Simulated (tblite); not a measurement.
# C3H6Si (SMILES C[SiH]1C=C1): IPEA1-xTB

What is the energy change on altering one bond length of C3H6Si at IPEA1-xTB? 

The results are computed with tblite 0.8.0.

13 further runs of the same task are left out: 13 set aside as unsound or not needed.

### 1 The structure to begin with

C3H6Si: 10 atoms, total charge 0, spin state singlet. SMILES: `C[SiH]1C=C1`. The coordinates come from a GFN2-xTB relaxation.

Bond lengths: C1–Si2 1.891 Å, Si2–C3 1.865 Å, Si2–C4 1.865 Å, C3–C4 1.338 Å, C1–H5 1.086 Å, C1–H6 1.087 Å, C1–H7 1.087 Å, Si2–H8 1.458 Å, C3–H9 1.076 Å, C4–H10 1.076 Å. Some angles: C1–Si2–C3 121.1°, C1–Si2–C4 121.1°, C3–Si2–C4 42.1°, Si2–C3–C4 69.0°, Si2–C4–C3 69.0°, C1–Si2–H8 113.3°, C3–Si2–H8 120.6°, C4–Si2–H8 120.7°, Si2–C1–H5 111.0°, Si2–C1–H6 111.4°.

### 2 Energy and forces at IPEA1-xTB

File job.py:

```python
import json
import numpy as np
from ase import Atoms
from ase.units import Bohr
from tblite.ase import TBLite
from ase.units import kcal, mol as mol_
from ase.units import Debye

atoms = Atoms(["C", "Si", "C", "C", "H", "H", "H", "H", "H", "H"], positions=Bohr * np.array([
    [-2.507175, 0.565104, -1.752910],
    [-0.530163, -0.514213, 1.022153],
    [2.854091, -1.406448, 0.608643],
    [2.641214, 0.887963, 1.651753],
    [-1.322695, 1.308257, -3.254997],
    [-3.824484, 2.042397, -1.203529],
    [-3.611985, -0.981958, -2.530872],
    [-2.025541, -1.589486, 3.072411],
    [4.393179, -2.622165, 0.071545],
    [3.933541, 2.310530, 2.315784],
]))
start = atoms.get_positions()

atoms.calc = TBLite(method="IPEA1-xTB", charge=0, accuracy=0.1, spin_polarization=1.0)
print(f"Potential energy: {atoms.get_potential_energy() / (kcal / mol_):.6f} kcal/mol")
print(f"Dipole: {np.linalg.norm(atoms.get_dipole_moment()) / Debye:.4f} D")
print("Charges:", np.round(atoms.get_charges(), 4))
print("Forces (eV/angstrom):")
for a, F in zip(atoms, atoms.get_forces()):
    print(f"{a.symbol:<2} {F[0]:11.6f} {F[1]:11.6f} {F[2]:11.6f}")
json.dump(dict(energy=atoms.get_potential_energy(), forces=atoms.get_forces().tolist(), dipole=atoms.get_dipole_moment().tolist(), charges=atoms.get_charges().tolist(),
               symbols=atoms.get_chemical_symbols(), start=start.tolist(), final=atoms.positions.tolist()), open("results.json", "w"))
```

Command:

```
python job.py
```

What it wrote:

```text
------------------------------------------------------------
  cycle        total energy    energy error   density error
------------------------------------------------------------
      1     -12.34809670636  -1.2596473E+01   3.7881422E-01
      2     -12.36764421986  -1.9547514E-02   2.0714334E-01
      3     -12.32649171790   4.1152502E-02   1.0556515E-01
      4     -12.38157811101  -5.5086393E-02   4.0039481E-03
      5     -12.38168681176  -1.0870076E-04   1.3323513E-03
      6     -12.38169569371  -8.8819506E-06   4.1927036E-04
      7     -12.38169550367   1.9004470E-07   4.5498752E-04
      8     -12.38169675264  -1.2489711E-06   2.2093831E-04
      9     -12.38169702217  -2.6953134E-07   1.1928237E-04
     10     -12.38169711292  -9.0744226E-08   6.2967808E-06
     11     -12.38169711289   2.1460167E-11   2.5015525E-06
     12     -12.38169711294  -4.4877879E-11   1.4424946E-07
------------------------------------------------------------

 total:                                   0.019 sec
Potential energy: -7769.632241 kcal/mol
Dipole: 1.3711 D
Charges: [-0.1112  0.096  -0.0667 -0.0668  0.0369  0.0415  0.0415 -0.0462  0.0375
  0.0375]
Forces (eV/angstrom):
C     0.505493   -0.321448    0.809392
Si    0.531014   -0.246210    0.641940
C    -0.711167   -1.928207   -0.813576
C    -1.064536    1.743292    0.861670
H     0.125017    0.217954   -0.472696
H    -0.400409    0.321748   -0.086776
H    -0.363791   -0.199670   -0.318091
H     0.511280    0.343153   -0.641514
H     0.421123    0.144025    0.060887
H     0.445976   -0.074637   -0.041236
```

Wall time 0.37 s (1 thread of Intel Xeon at 2.50GHz (Skylake/Cascade Lake), shared host).

### 3 The distorted shape, same level

File script.py:

```python
import json
import numpy as np
from ase import Atom, Atoms
from tblite.ase import TBLite
from ase.units import kJ, mol as mol_
from ase.units import Debye

mol = Atoms([
    Atom("C", (-1.483693, 0.384726, -1.147909)),
    Atom("Si", (-0.280550, -0.272110, 0.540900)),
    Atom("C", (1.510320, -0.744260, 0.322080)),
    Atom("C", (1.397670, 0.469890, 0.874070)),
    Atom("H", (-0.856893, 0.777986, -1.942779)),
    Atom("H", (-2.180783, 1.166476, -0.857189)),
    Atom("H", (-2.068333, -0.433944, -1.559589)),
    Atom("H", (-1.071870, -0.841120, 1.625850)),
    Atom("H", (2.324770, -1.387590, 0.037860)),
    Atom("H", (2.081540, 1.222680, 1.225460)),
])
start = mol.get_positions()

mol.calc = TBLite(method="IPEA1-xTB", accuracy=0.1, spin_polarization=1.0, verbosity=0)
print(f"Energy: {mol.get_potential_energy() / (kJ / mol_):.6f} kJ/mol")
print(f"Dipole: {np.linalg.norm(mol.get_dipole_moment()) / Debye:.4f} D")
print("Charges:", np.round(mol.get_charges(), 4))
print("Forces (eV/angstrom):")
for a, F in zip(mol, mol.get_forces()):
    print(f"{a.symbol:<2} {F[0]:11.6f} {F[1]:11.6f} {F[2]:11.6f}")
json.dump(dict(energy=mol.get_potential_energy(), forces=mol.get_forces().tolist(), dipole=mol.get_dipole_moment().tolist(), charges=mol.get_charges().tolist(),
               symbols=mol.get_chemical_symbols(), start=start.tolist(), final=mol.positions.tolist()), open("results.json", "w"))
```

Command:

```
python script.py
```

What it wrote:

```text
Energy: -32453.028176 kJ/mol
Dipole: 0.5713 D
Charges: [-0.113   0.1084 -0.0633 -0.0633  0.0271  0.0312  0.0312 -0.0416  0.0417
  0.0417]
Forces (eV/angstrom):
C     1.806259   -1.032124    2.641355
Si   -1.135533    0.699100   -1.775630
C    -0.830745   -1.932666   -0.916293
C    -1.188692    1.805388    0.789702
H     0.316198    0.080908   -0.134091
H    -0.132436    0.190492    0.204776
H    -0.098907   -0.293557   -0.010005
H     0.436406    0.414189   -0.814607
H     0.402495    0.131150    0.052635
H     0.424954   -0.062879   -0.037843
```

Run time: 0.52 s. Hardware: 1 thread of Intel Xeon at 2.50GHz (Skylake/Cascade Lake), shared host.

### 4 Summary of results

At IPEA1-xTB:

| quantity | value |
| --- | --- |
| first shape: total energy | -12.38170 Eh |
| first shape: dipole moment | 1.37 D |
| first shape: largest force on an atom | 2.217 eV/Å |
| distorted shape: total energy | -12.36071 Eh |
| distorted shape: dipole moment | 0.57 D |
| distorted shape: largest force on an atom | 3.362 eV/Å |
| energy change with the C1–Si2 bond stretched from 1.891 to 2.175 Å | 0.571 eV |

What this shows: With the C1–Si2 bond stretched from 1.891 to 2.175 Å the energy rises by 0.57 eV (55.1 kJ/mol). The first shape isn't relaxed at this level, so the change isn't measured from a minimum. The largest force (first shape) is 2.22 eV/Å: the shape isn't a stationary point for this species at this level.
